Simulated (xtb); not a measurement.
# CH6NPSi2 (SMILES N#C[SiH2][SiH2]P) at GFN2-xTB

What is the vertical singlet–triplet gap of CH6NPSi2 at GFN2-xTB? 

The results are computed with xtb 6.7.1.

18 further runs of the same task are left out: 18 set aside as unsound or not needed.

## 1. Starting point

The species is CH6NPSi2 (11 atoms), meant as a singlet with charge 0. SMILES: `N#C[SiH2][SiH2]P`. The shape is that of a GFN2-xTB optimisation. This is one conformer, not always the lowest.

Bond lengths: N1–C2 1.146 Å, C2–Si3 1.869 Å, Si3–Si4 2.333 Å, Si4–P5 2.239 Å, Si3–H6 1.465 Å, Si3–H7 1.469 Å, Si4–H8 1.468 Å, Si4–H9 1.469 Å, P5–H10 1.384 Å, P5–H11 1.383 Å. Some angles: N1–C2–Si3 176.9°, C2–Si3–Si4 107.3°, Si3–Si4–P5 115.0°, C2–Si3–H6 104.2°, C2–Si3–H7 103.2°, Si4–Si3–H6 116.5°, Si4–Si3–H7 115.5°, Si3–Si4–H8 112.0°, Si3–Si4–H9 110.3°, P5–Si4–H8 105.6°.

## 2. Energy and forces at GFN2-xTB

struc.xyz

```xyz
11

N      2.29624000    -1.94931000     0.81751000
C      1.75945000    -0.94074000     0.90731000
Si     0.80929000     0.66626000     0.99954000
Si    -1.29563000     0.28120000     0.06949000
P     -1.27748000    -0.42478000    -2.05482000
H      0.84153000     1.02169000     2.42044000
H      1.66524000     1.60413000     0.25987000
H     -2.04917000    -0.73349000     0.81621000
H     -2.08966000     1.51739000     0.07345000
H     -0.26640000     0.42342000    -2.47231000
H     -0.39340000    -1.46579000    -1.83670000
```

Command:

```bash
$ xtb struc.xyz --grad --gfn 2 -P 1 > xtb.out 2> xtb.err
```

What it wrote:

```text
* xtb version 6.7.1
[...]
          :  # basis functions                  44          :
[...]
          :  # electrons                        28          :
[...]
          :  Hamiltonian                  GFN2-xTB          :
[...]
          :  net charge                          0          :
          :  unpaired electrons                  0          :
[...]
   *** convergence criteria satisfied after 14 iterations ***
[...]
         ::                     SUMMARY                     ::
         :::::::::::::::::::::::::::::::::::::::::::::::::::::
         :: total energy             -14.028668911904 Eh    ::
         :: gradient norm              0.000736915157 Eh/a0 ::
         :: HOMO-LUMO gap              3.448885034098 eV    ::
         ::.................................................::
         :: SCC energy               -14.213763356147 Eh    ::
         :: -> isotropic ES            0.030047688175 Eh    ::
         :: -> anisotropic ES         -0.003826204725 Eh    ::
         :: -> anisotropic XC          0.020863048295 Eh    ::
         :: -> dispersion             -0.008596813773 Eh    ::
         :: repulsion energy           0.185094444243 Eh    ::
         :: add. restraining           0.000000000000 Eh    ::
         :: total charge               0.000000000000 e     ::
         :::::::::::::::::::::::::::::::::::::::::::::::::::::
[...]
        14        2.0000           -0.3851483             -10.4804 (HOMO)
        15                         -0.2584041              -7.0315 (LUMO)
[...]
     #   Z          covCN         q      C6AA      α(0)
     1   7 N        0.911    -0.205    25.450     7.296
     2   6 C        1.789    -0.006    31.369     9.052
     3  14 Si       3.650     0.391   100.241    19.196
     4  14 Si       3.698     0.396    99.784    19.132
     5  15 P        2.883    -0.282   173.543    23.672
     6   1 H        0.918    -0.080     4.910     3.466
     7   1 H        0.917    -0.077     4.836     3.440
     8   1 H        0.917    -0.087     5.116     3.538
     9   1 H        0.917    -0.098     5.501     3.668
    10   1 H        0.977     0.020     2.723     2.578
    11   1 H        0.977     0.027     2.617     2.528
[...]
     #   Z sym  total        # sym  WBO       # sym  WBO       # sym  WBO
 ---------------------------------------------------------------------------
     1   7 N    3.029 --     2 C    2.913
     2   6 C    3.877 --     1 N    2.913     3 Si   0.874
     3  14 Si   3.647 --     6 H    0.888     7 H    0.886     2 C    0.874
                             4 Si   0.802
     4  14 Si   3.674 --     5 P    0.965     9 H    0.878     8 H    0.877
                             3 Si   0.802
     5  15 P    3.083 --    11 H    0.980    10 H    0.979     4 Si   0.965
     6   1 H    0.994 --     3 Si   0.888
     7   1 H    0.994 --     3 Si   0.886
     8   1 H    0.993 --     4 Si   0.877
     9   1 H    0.989 --     4 Si   0.878
    10   1 H    1.000 --     5 P    0.979
    11   1 H    0.999 --     5 P    0.980
[...]
molecular dipole:
                 x           y           z       tot (Debye)
 q only:       -0.275       1.084       0.821
   full:       -0.503       1.312       0.475       3.771
molecular quadrupole (traceless):
[...]
          | TOTAL ENERGY              -14.028668911904 Eh   |
          | GRADIENT NORM               0.000736915157 Eh/α |
          | HOMO-LUMO GAP               3.448885034098 eV   |
           -------------------------------------------------
[...]
```

Standard error:

```text
normal termination of xtb
```

It took 0.038 s on 1 thread of Intel Xeon Platinum 8488C (Sapphire Rapids), shared host.

## 3. The triplet, same level

.CHRG

```
0
```

.UHF

```
2
```

struc.tmol

```
$coord
      4.339264716411     -3.683662031994      1.544870004143  n
      3.324878629973     -1.777740954480      1.714567410134  c
      1.529336455398      1.259048927793      1.888856850608  si
     -2.448385858849      0.531390986245      0.131317068400  si
     -2.414087329687     -0.802717863219     -3.883047035404  p
      1.590261225656      1.930714284269      4.573968701089  h
      3.146847531772      3.031366368296      0.491083128006  h
     -3.872370082799     -1.386095215152      1.542413360181  h
     -3.948885093585      2.867451524246      0.138800383854  h
     -0.503423039600      0.800147835689     -4.671988795174  h
     -0.743418257428     -2.769941656215     -3.470859973100  h
$end
```

Command:

```bash
$ xtb struc.tmol --gfn 2 --grad --json -P 1 > run.log
```

What it wrote, shortened:

```text
* xtb version 6.7.1
[...]
          :  # basis functions                  44          :
[...]
          :  # electrons                        28          :
[...]
          :  Hamiltonian                  GFN2-xTB          :
[...]
          :  net charge                          0          :
          :  unpaired electrons                  2          :
[...]
   *** convergence criteria satisfied after 21 iterations ***
[...]
         ::                     SUMMARY                     ::
         :::::::::::::::::::::::::::::::::::::::::::::::::::::
         :: total energy             -13.891154136650 Eh    ::
         :: gradient norm              0.079976257010 Eh/a0 ::
         :: HOMO-LUMO gap              0.181327075756 eV    ::
         ::.................................................::
         :: SCC energy               -14.076248580888 Eh    ::
         :: -> isotropic ES            0.027295971661 Eh    ::
         :: -> anisotropic ES         -0.002359462594 Eh    ::
         :: -> anisotropic XC          0.011113282859 Eh    ::
         :: -> dispersion             -0.008518826847 Eh    ::
         :: repulsion energy           0.185094444238 Eh    ::
         :: add. restraining           0.000000000000 Eh    ::
         :: total charge              -0.000000000043 e     ::
         :::::::::::::::::::::::::::::::::::::::::::::::::::::
[...]
        15        0.9708           -0.2436004              -6.6287 (HOMO)
        16        0.0291           -0.2369368              -6.4474 (LUMO)
[...]
molecular dipole:
                 x           y           z       tot (Debye)
 q only:       -0.674       1.128       0.440
   full:       -1.092       1.418      -0.001       4.548
molecular quadrupole (traceless):
[...]
          | TOTAL ENERGY              -13.891154136650 Eh   |
          | GRADIENT NORM               0.079976257010 Eh/α |
          | HOMO-LUMO GAP               0.181327075756 eV   |
           -------------------------------------------------
[...]
```

Standard error:

```text
normal termination of xtb
```

Wall time 0.042 s (1 thread of Intel Xeon Platinum 8488C (Sapphire Rapids), shared host).

## 4. Results

Level: GFN2-xTB.

```
                                        quantity          value
                           singlet: total energy   -14.02867 Eh
                          singlet: dipole moment         3.77 D
                            singlet: HOMO energy      -10.48 eV
                            singlet: LUMO energy       -7.03 eV
                          singlet: HOMO–LUMO gap        3.45 eV
                      singlet: dispersion energy  -22.57 kJ/mol
               singlet: largest force on an atom     0.021 eV/Å
         singlet: mean polarisability (D4 model)     97.6 bohr³
                           triplet: total energy   -13.89115 Eh
                          triplet: dipole moment         4.55 D
            triplet: HOMO energy (partly filled)       -6.63 eV
                            triplet: LUMO energy       -6.45 eV
                      triplet: dispersion energy  -22.37 kJ/mol
               triplet: largest force on an atom     2.718 eV/Å
         triplet: mean polarisability (D4 model)     97.3 bohr³
vertical energy of the triplet above the singlet       3.742 eV
```

What this shows: The method runs without spin polarisation, so open shells lack the exchange term that lowers high spin: such gaps come out too high and can have the wrong sign. At this shape the triplet lies 3.74 eV (361 kJ/mol) above the singlet. Mulliken charges (triplet) run from -0.25 on P5 to +0.40 on Si4.
